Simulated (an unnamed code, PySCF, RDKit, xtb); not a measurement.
# Isomers of MoH3SClO3, a sample narrowed down

A sample of isomers of MoH3SClO3 is drawn. Aim: find which of them has the lowest free energy at 298.15 K, then its properties. The sample is small against all isomers, and the most stable one of this formula need not be in it. One structure proposed beforehand is put among the starts (marked given), to see whether the search confirms or beats it.

Plan: many cheap relaxations first (GFN2-xTB), then density-functional screening, relaxation at PBE0-D4/def2-SVP, vibrations (at GFN2-xTB) and a final energy. The numbers are computed, not measured.

1 further run of the same task is left out (set aside as unsound or not needed).

## Step 1: Drawing up candidates

Isomers were drawn by moving bonds and hydrogen atoms under normal valences; this is a sample, not all of them. O–O, O–halogen and N–halogen bonds and N–N–N chains are not drawn. That gives 1 candidate.

```tsv
label	SMILES	spin
c753	[OH][Mo]([OH])([OH])(=[S])[Cl]	singlet
```

Candidates are built by distance geometry, with a force field where one applies, in up to four conformers (letters a to d). 6 more come from a given structure, shaken or with two atoms exchanged.

## Step 2: Cheap relaxation of all starts

All 10 starts are relaxed the same way. One of them, c899 (given structure shaken), in full:

start.xyz

```xyz
9
c899
Cl    -0.767845     1.970403     1.819902
Mo    -0.590453     0.300262    -0.363460
O      1.218452    -1.074138     0.204749
O     -1.371318    -0.498018     1.564081
O     -0.099931    -0.838709    -1.656993
S      0.163498     2.183955    -0.413642
H      2.102535    -0.645320     0.154457
H     -0.976119    -1.403762     1.831387
H      0.394309    -0.308773    -2.603269
```

Run with:

```sh
$ xtb start.xyz --gfn 2 --opt
```

Output, cut to the lines that bear on the results:

```text
* xtb version 6.7.1
[...]
          :  # basis functions                  45          :
[...]
          :  # electrons                        40          :
[...]
          :  Hamiltonian                  GFN2-xTB          :
[...]
          :  net charge                          0          :
          :  unpaired electrons                  0          :
[...]
   *** convergence criteria satisfied after 29 iterations ***
[...]
   *** GEOMETRY OPTIMIZATION CONVERGED AFTER 58 ITERATIONS ***
[...]
   *** convergence criteria satisfied after 3 iterations ***
[...]
         ::                     SUMMARY                     ::
         :::::::::::::::::::::::::::::::::::::::::::::::::::::
         :: total energy             -23.753641185187 Eh    ::
         :: gradient norm              0.000536556480 Eh/a0 ::
         :: HOMO-LUMO gap              2.557447963357 eV    ::
         ::.................................................::
         :: SCC energy               -23.848388375514 Eh    ::
         :: -> isotropic ES            0.140128425987 Eh    ::
         :: -> anisotropic ES         -0.004762699082 Eh    ::
         :: -> anisotropic XC         -0.001259605094 Eh    ::
         :: -> dispersion             -0.008858894369 Eh    ::
         :: repulsion energy           0.094747190327 Eh    ::
         :: add. restraining           0.000000000000 Eh    ::
         :: total charge               0.000000000000 e     ::
         :::::::::::::::::::::::::::::::::::::::::::::::::::::
[...]
        20        2.0000           -0.3808308             -10.3629 (HOMO)
        21                         -0.2868463              -7.8055 (LUMO)
[...]
     #   Z          covCN         q      C6AA      α(0)
     1  17 Cl       0.839    -0.288   108.272    15.918
     2  42 Mo       4.166     1.067   330.842    37.410
     3   8 O        1.610    -0.505    23.027     6.477
     4   8 O        1.609    -0.512    23.178     6.498
     5   8 O        1.610    -0.505    23.025     6.476
     6  16 S        0.920    -0.316   152.749    20.904
     7   1 H        0.806     0.354     0.579     1.195
     8   1 H        0.806     0.351     0.586     1.202
     9   1 H        0.806     0.354     0.579     1.195
[...]
     #   Z sym  total        # sym  WBO       # sym  WBO       # sym  WBO
 ---------------------------------------------------------------------------
     1  17 Cl   1.260 --     2 Mo   1.032
     2  42 Mo   6.799 --     6 S    2.069     5 O    1.206     3 O    1.206
                             4 O    1.169     1 Cl   1.032
     3   8 O    2.278 --     2 Mo   1.206     7 H    0.828
     4   8 O    2.257 --     2 Mo   1.169     8 H    0.833     6 S    0.103
     5   8 O    2.278 --     2 Mo   1.206     9 H    0.828
     6  16 S    2.437 --     2 Mo   2.069     4 O    0.103
     7   1 H    0.875 --     3 O    0.828
     8   1 H    0.877 --     4 O    0.833
     9   1 H    0.875 --     5 O    0.828
 ---------------------------------------------------------------------------
[...]
molecular dipole:
                 x           y           z       tot (Debye)
 q only:       -0.689      -1.201       0.698
   full:       -1.310      -1.539       1.340       6.163
molecular quadrupole (traceless):
[...]
          | TOTAL ENERGY              -23.753641185187 Eh   |
          | GRADIENT NORM               0.000536556480 Eh/α |
          | HOMO-LUMO GAP               2.557447963357 eV   |
           -------------------------------------------------
[...]
```

## Step 3: What the search left

10 of the 10 relaxations converged; 5 ended on a minimum already found. 5 distinct structures remain:

```tsv
label	start	SMILES after	spin	energy (kcal/mol)	note
c899	altered	[OH][Mo]([OH])([OH])(=[S])[Cl]	singlet	0.0	
c057	altered	[O][Mo]([OH])([OH])([SH])[Cl] ‡	singlet	15.4	
c075	altered	[ClH].[O][Mo]([OH])([OH])[S] ‡	singlet	30.4	loosely bound
c628	altered	[OH][Mo]([OH])([OH])([S])[Cl] ‡	triplet	47.4	
c169	altered	[Cl].[OH][Mo]([OH])([OH])[S] ‡	triplet	62.9	loosely bound
```

‡ marks the bonded skeleton alone, with all bonds drawn single: no Lewis structure was assigned that passes a check against the bond lengths.

GFN2-xTB has no spin polarisation, so it can't rank spin states and is rough for open shells.

## Step 4: Second filter: single points

A choice of the minima (the low ones first, few conformers of a pattern, up to a cap) and the lowest that fell apart get a single point at r2SCAN-D4/def2-SVP on the tight-binding geometry, and one at HF/STO-3G for comparison. The lowest singlets are also tried as triplets at the same geometry (label ending in t). The first, c899:

input.yaml

```yaml
basis:
  gaussian: {orbitals: def2-SVP}
crystal:
  periodic: [false, false, false]
  atoms:
    - symbol: Cl
      position_ang: [-0.321559, 2.350207, 0.452829]
    - symbol: Mo
      position_ang: [0.045114, 0.144987, 0.024448]
    - symbol: O
      position_ang: [1.134176, 0.178598, 1.401201]
    - symbol: O
      position_ang: [-0.230356, -1.613710, 0.275803]
    - symbol: O
      position_ang: [-1.376658, 0.228596, -1.002226]
    - symbol: S
      position_ang: [1.548189, 0.261049, -1.544328]
    - symbol: H
      position_ang: [1.735275, 0.310416, 2.139821]
    - symbol: H
      position_ang: [-0.320941, -2.562631, 0.354200]
    - symbol: H
      position_ang: [-2.140111, 0.388389, -1.564536]
hamiltonian: {xc: r2scan, dispersion: d4}
scf: {lower_state_search: off}
output: {orbitals: {seedname: orbitals}}
```

Run with:

```sh
$ dft run input.yaml --threads 2 --pin off --max-ram 5220MiB --events-out events.jsonl --progress --plain --runs-dir runs
```

Output, cut to the lines that bear on the results:

```text
Warning: RAYON_NUM_THREADS=2 ignored (pool sized by the plan → 2); use --threads N
Functional definition: r2SCAN
  name "r2SCAN"
[...]
1306 factors; their error is unknown
[...]
mean field -31392.32503334 eV, -1153.6466664931 hartree, gradient 8.8e-6 eV, S^2 0.000000; 0 other end points of the search recorded, 0 dependent functions left out
reference -31392.32505916 eV, -1153.6466674419 hartree; 37, 37 occupied and 87, 87 virtual orbitals, 1306 factors
Total energy: -31392.39964798 eV, -1153.6494085304 hartree
Checks for a lower state left out: stability, starts, cluster_reference, orbital_swaps, neighbouring_geometries, increment
```

Run time: 4.8 s. Hardware: 2 threads of AMD EPYC 7R43 (Zen 3), shared host; peak memory 0.18 GiB.

Relative energies in kcal/mol, each column from its lowest structure that stays in one piece:

```tsv
label	SMILES	spin	GFN2-xTB	HF/STO-3G	r2SCAN-D4/def2-SVP
c075	[ClH].[O][Mo]([OH])([OH])[S] ‡	singlet	30.4	29.9	-0.7
c057	[O][Mo]([OH])([OH])([SH])[Cl] ‡	singlet	15.4	0.0	0.0
c899	[OH][Mo]([OH])([OH])(=[S])[Cl]	singlet	0.0	9.1	0.8
c628	[OH][Mo]([OH])([OH])([S])[Cl] ‡	triplet	47.4	19.0	48.4
c075t	[ClH].[O][Mo]([OH])([OH])[S] ‡	triplet	–	–	66.7
c057t	[O][Mo]([OH])([OH])([SH])[Cl] ‡	triplet	–	–	79.6
```

‡ marks the bonded skeleton alone, with all bonds drawn single: no Lewis structure was assigned that passes a check against the bond lengths.

## Step 5: Relaxing the best candidates

3 candidates are relaxed at PBE0-D4/def2-SVP (chosen among the lowest in one piece). The first, c899:

input.yaml

```yaml
crystal:
  periodic: [false, false, false]
  atoms:
    - {symbol: Cl, position_ang: [-0.321559, 2.350207, 0.452829]}
    - {symbol: Mo, position_ang: [0.045114, 0.144987, 0.024448]}
    - {symbol: O, position_ang: [1.134176, 0.178598, 1.401201]}
    - {symbol: O, position_ang: [-0.230356, -1.613710, 0.275803]}
    - {symbol: O, position_ang: [-1.376658, 0.228596, -1.002226]}
    - {symbol: S, position_ang: [1.548189, 0.261049, -1.544328]}
    - {symbol: H, position_ang: [1.735275, 0.310416, 2.139821]}
    - {symbol: H, position_ang: [-0.320941, -2.562631, 0.354200]}
    - {symbol: H, position_ang: [-2.140111, 0.388389, -1.564536]}
basis:
  gaussian:
    orbitals: def2-SVP
hamiltonian:
  xc: {name: PBE0}
  dispersion: d4
scf:
  lower_state_search: "off"
relax:
  f_tol: 0.006
```

Run with:

```sh
$ dft run input.yaml --threads 2 --pin off --max-ram 5220MiB --events-out events.jsonl --progress --plain --runs-dir runs
```

Output, cut to the lines that bear on the results:

```text
Warning: RAYON_NUM_THREADS=2 ignored (pool sized by the plan → 2); use --threads N
[...]
Functional definition: PBE0
  name "PBE0"
[...]
1294 factors; integrals over basis functions are off by at most 2.0e-4 eV
[...]
mean field -31380.29783586 eV, -1153.2046751378 hartree, gradient 3.2e-6 eV, S^2 0.000000; 0 other end points of the search recorded, 0 dependent functions left out
[...]
reference -31380.29789057 eV, -1153.2046771486 hartree; 37, 37 occupied and 87, 87 virtual orbitals, 1294 factors
relax step   1: F+E_penalty+E_count = -31380.57055190 eV  Δ(F+E_penalty+E_count) = +0.000e0 eV  max|allowed force component| = 3.324e0 eV/Å  Δτ_max = 0.0000 Å  (20 SCF iters, accepted)
[...]
relax step   5: F+E_penalty+E_count = -31381.25729849 eV  Δ(F+E_penalty+E_count) = -1.088e-1 eV  max|allowed force component| = 1.437e0 eV/Å  Δτ_max = 0.1938 Å  (24 SCF iters, accepted)
[...]
Atom 0 at    -0.260571     2.242305     0.388238 Å, force    -0.000107    -0.000093     0.000015 eV/Å
Atom 1 at     0.126733    -0.127712    -0.068596 Å, force     0.005863     0.003098    -0.005897 eV/Å
Atom 2 at     1.110767     0.117955     1.489093 Å, force    -0.000046    -0.002842    -0.000563 eV/Å
Atom 3 at    -0.313552    -1.871329     0.353798 Å, force     0.000607    -0.001320    -0.000656 eV/Å
Atom 4 at    -1.465850     0.172179    -0.978290 Å, force     0.000657    -0.002971     0.000002 eV/Å
Atom 5 at     1.569997    -0.194398    -1.575700 Å, force    -0.005086     0.000157     0.005166 eV/Å
Atom 6 at     1.139464     0.982506     1.922980 Å, force    -0.000266     0.001167     0.000513 eV/Å
Atom 7 at     0.049689    -2.680691    -0.025813 Å, force    -0.001266     0.001761     0.001082 eV/Å
Atom 8 at    -1.883548     1.045087    -0.968499 Å, force    -0.000356     0.001043     0.000338 eV/Å
Dipole moment:    -0.004051    -0.349713     0.000624 e Å
Checks for a lower state left out: stability, starts, cluster_reference, orbital_swaps, neighbouring_geometries, increment
```

It took 86 s on 2 threads of AMD EPYC 7R43 (Zen 3), shared host; peak memory 0.29 GiB.

Energy change by step (eV): 0.0000, -0.4761, -0.5173, -0.5779, -0.6867, -0.8854, -0.9324, -1.0764, -1.1356, -1.1529, -1.1583, -1.1592, -1.1595, -1.1596, -1.1597, -1.1597.

After the run. Bond lengths: Cl1–Mo2 2.445 Å, Mo2–O3 1.859 Å, Mo2–O4 1.847 Å, Mo2–O5 1.858 Å, Mo2–S6 2.088 Å, O3–H7 0.968 Å, O4–H8 0.965 Å, O5–H9 0.968 Å. Some angles: Cl1–Mo2–O3 78.4°, Cl1–Mo2–O4 146.6°, Cl1–Mo2–O5 78.4°, Cl1–Mo2–S6 106.0°, O3–Mo2–O4 93.4°, O3–Mo2–O5 147.4°, O3–Mo2–S6 104.1°, O4–Mo2–O5 93.4°, O4–Mo2–S6 107.4°, O5–Mo2–S6 104.1°.

## Step 6: After refinement

```tsv
label	spin	r2SCAN-D4/def2-SVP (kcal/mol)	PBE0-D4/def2-SVP, relaxed (kcal/mol)	time	note
c899	singlet	0.8	0.0	86 s	
c075	singlet	-0.7	4.1	3.3 min	fell apart ([ClH].[O][Mo]([OH])([OH])[S] ‡)
c057	singlet	0.0	8.1	82 s
```

‡ marks the bonded skeleton alone, with all bonds drawn single: no Lewis structure was assigned that passes a check against the bond lengths.

c899: Bond lengths: Cl1–Mo2 2.445 Å, Mo2–O3 1.859 Å, Mo2–O4 1.847 Å, Mo2–O5 1.858 Å, Mo2–S6 2.088 Å, O3–H7 0.968 Å, O4–H8 0.965 Å, O5–H9 0.968 Å. Some angles: Cl1–Mo2–O3 78.4°, Cl1–Mo2–O4 146.6°, Cl1–Mo2–O5 78.4°, Cl1–Mo2–S6 106.0°, O3–Mo2–O4 93.4°, O3–Mo2–O5 147.4°, O3–Mo2–S6 104.1°, O4–Mo2–O5 93.4°, O4–Mo2–S6 107.4°, O5–Mo2–S6 104.1°.

c075: Bond lengths: Mo2–O3 1.884 Å, Mo2–O4 1.662 Å, Mo2–O5 1.851 Å, Mo2–S6 2.112 Å, O3–H7 0.965 Å, Cl1–H8 1.299 Å, O5–H9 0.965 Å. Angles: O3–Mo2–O4 109.2°, O3–Mo2–O5 111.2°, O3–Mo2–S6 108.6°, O4–Mo2–O5 109.0°, O4–Mo2–S6 109.5°, O5–Mo2–S6 109.4°, Mo2–O3–H7 124.5°, Mo2–O5–H9 126.5°.

c057: Bond lengths: Cl1–Mo2 2.272 Å, Mo2–O3 1.856 Å, Mo2–O4 1.896 Å, Mo2–O5 1.682 Å, Mo2–S6 2.342 Å, O3–H7 0.968 Å, O4–H8 0.962 Å, S6–H9 1.353 Å. Some angles: Cl1–Mo2–O3 118.5°, Cl1–Mo2–O4 92.9°, Cl1–Mo2–O5 97.0°, Cl1–Mo2–S6 121.0°, O3–Mo2–O4 90.4°, O3–Mo2–O5 96.3°, O3–Mo2–S6 119.7°, O4–Mo2–O5 163.5°, O4–Mo2–S6 78.3°, O5–Mo2–S6 85.4°.

## Step 7: Vibrations and thermal terms

The lowest few in one piece go on as finalists (c075 drops out). In this search the thermal terms come from GFN2-xTB at its own nearest minimum. The first, c899:

start.xyz

```xyz
9
c899
Cl    -0.260571     2.242305     0.388238
Mo     0.126733    -0.127712    -0.068596
O      1.110767     0.117955     1.489093
O     -0.313552    -1.871329     0.353798
O     -1.465850     0.172179    -0.978290
S      1.569997    -0.194398    -1.575700
H      1.139464     0.982506     1.922980
H      0.049689    -2.680691    -0.025813
H     -1.883548     1.045087    -0.968499
```

Run with:

```sh
$ xtb start.xyz --gfn 2 --ohess tight
```

Output, cut to the lines that bear on the results:

```text
* xtb version 6.7.1
[...]
          :  # basis functions                  45          :
[...]
          :  # electrons                        40          :
[...]
          :  Hamiltonian                  GFN2-xTB          :
[...]
          :  net charge                          0          :
          :  unpaired electrons                  0          :
[...]
   *** convergence criteria satisfied after 18 iterations ***
[...]
   *** GEOMETRY OPTIMIZATION CONVERGED AFTER 32 ITERATIONS ***
[...]
   *** convergence criteria satisfied after 3 iterations ***
[...]
         ::                     SUMMARY                     ::
         :::::::::::::::::::::::::::::::::::::::::::::::::::::
         :: total energy             -23.753641341542 Eh    ::
         :: gradient norm              0.000295792879 Eh/a0 ::
         :: HOMO-LUMO gap              2.557019535715 eV    ::
         ::.................................................::
         :: SCC energy               -23.848480383884 Eh    ::
         :: -> isotropic ES            0.140132168587 Eh    ::
         :: -> anisotropic ES         -0.004763400897 Eh    ::
         :: -> anisotropic XC         -0.001264139705 Eh    ::
         :: -> dispersion             -0.008859050919 Eh    ::
         :: repulsion energy           0.094839042342 Eh    ::
         :: add. restraining           0.000000000000 Eh    ::
         :: total charge               0.000000000000 e     ::
         :::::::::::::::::::::::::::::::::::::::::::::::::::::
[...]
        20        2.0000           -0.3808494             -10.3634 (HOMO)
        21                         -0.2868808              -7.8064 (LUMO)
[...]
molecular dipole:
                 x           y           z       tot (Debye)
 q only:       -0.699      -1.195       0.706
   full:       -1.321      -1.525       1.350       6.171
molecular quadrupole (traceless):
[...]
          | TOTAL ENERGY              -23.753641341565 Eh   |
          | TOTAL ENTHALPY            -23.703661903832 Eh   |
          | TOTAL FREE ENERGY         -23.749152581036 Eh   |
          | GRADIENT NORM               0.000295652233 Eh/α |
[...]
```

## Step 8: Zero-point energy and free-energy terms

As xtb prints them, at 298.15 K, with its own treatment of low modes:

```tsv
label	SMILES	spin	lowest mode (cm⁻¹)	zero-point (kcal/mol)	G − E (kcal/mol)
c899	[OH][Mo]([OH])([OH])(=[S])[Cl]	singlet	112	24.6	2.8
c057	[O][Mo]([OH])([OH])([SH])[Cl] ‡	singlet	76	23.9	1.9
```

‡ marks the bonded skeleton alone, with all bonds drawn single: no Lewis structure was assigned that passes a check against the bond lengths.

## Step 9: The final energy

Each finalist gets a single point at CCSD(T)/def2-SVP + MP2/def2-TZVPP - MP2/def2-SVP.

c899, CCSD(T)/def2-SVP:

input.yaml

```yaml
crystal:
  periodic: [false, false, false]
  atoms:
    - {symbol: Cl, position_ang: [-0.260571, 2.242305, 0.388238]}
    - {symbol: Mo, position_ang: [0.126733, -0.127712, -0.068596]}
    - {symbol: O, position_ang: [1.110767, 0.117955, 1.489093]}
    - {symbol: O, position_ang: [-0.313552, -1.871329, 0.353798]}
    - {symbol: O, position_ang: [-1.465850, 0.172179, -0.978290]}
    - {symbol: S, position_ang: [1.569997, -0.194398, -1.575700]}
    - {symbol: H, position_ang: [1.139464, 0.982506, 1.922980]}
    - {symbol: H, position_ang: [0.049689, -2.680691, -0.025813]}
    - {symbol: H, position_ang: [-1.883548, 1.045087, -0.968499]}
basis:
  gaussian: {orbitals: def2-SVP}
correlation: {method: ccsd_t, frozen_orbitals: {H: 0, Mo: 0, S: 5, O: 1, Cl: 5}}
```

Run with:

```sh
$ dft run input.yaml --threads 2 --pin off --max-ram 5220MiB --events-out events.jsonl --progress --plain --runs-dir runs
```

Output, cut to the lines that bear on the results:

```text
Warning: RAYON_NUM_THREADS=2 ignored (pool sized by the plan → 2); use --threads N
Functional definition: HF
  name "HF"
[...]
1188 factors; integrals over basis functions are off by at most 1.4e-3 eV
[...]
mean field -31306.47202924 eV, -1150.4916267858 hartree, gradient 2.6e-6 eV, S^2 0.000000; 1 other end points of the search recorded, 0 dependent functions left out; unrestricted orbitals would lower it
[...]
13 core orbitals not correlated: weight in the atoms' cores, before any rotation towards them, 1.000 or more for the frozen orbitals, at most 0.000 for the correlated occupied ones
reference -31306.47202924 eV, -1150.4916267858 hartree; 24, 24 occupied and 87, 87 virtual orbitals, 1188 factors
second order -35.52334045 eV of doubles, -0.00000000 eV of singles
cycle   1  -31.90610985 eV  change     3.6e0 eV  update   3.4e-1
[...]
cycle  15  -34.22630063 eV  change   -2.6e-6 eV  update   1.3e-5
perturbative correction -1.73808729 eV, -0.0638735296 hartree
Total energy: -31342.43641716 eV, -1151.8132936640 hartree
```

Wall time 69 s (2 threads of AMD EPYC 7R43 (Zen 3), shared host); peak memory 0.84 GiB.

## Step 10: c899 at MP2/def2-TZVPP

input.yaml, as its differences from that of step 9:

```diff
@@ -13,3 +13,6 @@
 basis:
-  gaussian: {orbitals: def2-SVP}
-correlation: {method: ccsd_t, frozen_orbitals: {H: 0, Mo: 0, S: 5, O: 1, Cl: 5}}
+  gaussian:
+    orbitals: def2-TZVPP
+correlation:
+  method: mp2
+  frozen_orbitals: {H: 0, Mo: 0, S: 5, O: 1, Cl: 5}
```

Run with:

```sh
$ dft run input.yaml --threads 2 --pin off --max-ram 5220MiB --events-out events.jsonl --progress --plain --runs-dir runs
```

Output, cut to the lines that bear on the results:

```text
Warning: RAYON_NUM_THREADS=2 ignored (pool sized by the plan → 2); use --threads N
[... 2 set-up lines as earlier in the session ...]
[...]
1731 factors; integrals over basis functions are off by at most 1.1e-3 eV
[...]
mean field -31323.31684265 eV, -1151.1106622607 hartree, gradient 2.0e-6 eV, S^2 0.000000; 2 other end points of the search recorded, 0 dependent functions left out; unrestricted orbitals would lower it
[...]
13 core orbitals not correlated: weight in the atoms' cores, before any rotation towards them, 1.000 or more for the frozen orbitals, at most 0.000 for the correlated occupied ones
reference -31323.31684265 eV, -1151.1106622607 hartree; 24, 24 occupied and 238, 238 virtual orbitals, 1731 factors
second order -47.03127647 eV of doubles, -0.00000000 eV of singles
Total energy: -31370.34811912 eV, -1152.8390297921 hartree
```

Run time: 30 s. Hardware: 2 threads of AMD EPYC 7R43 (Zen 3), shared host; peak memory 0.87 GiB.

(Continued in part 2 of 2.)
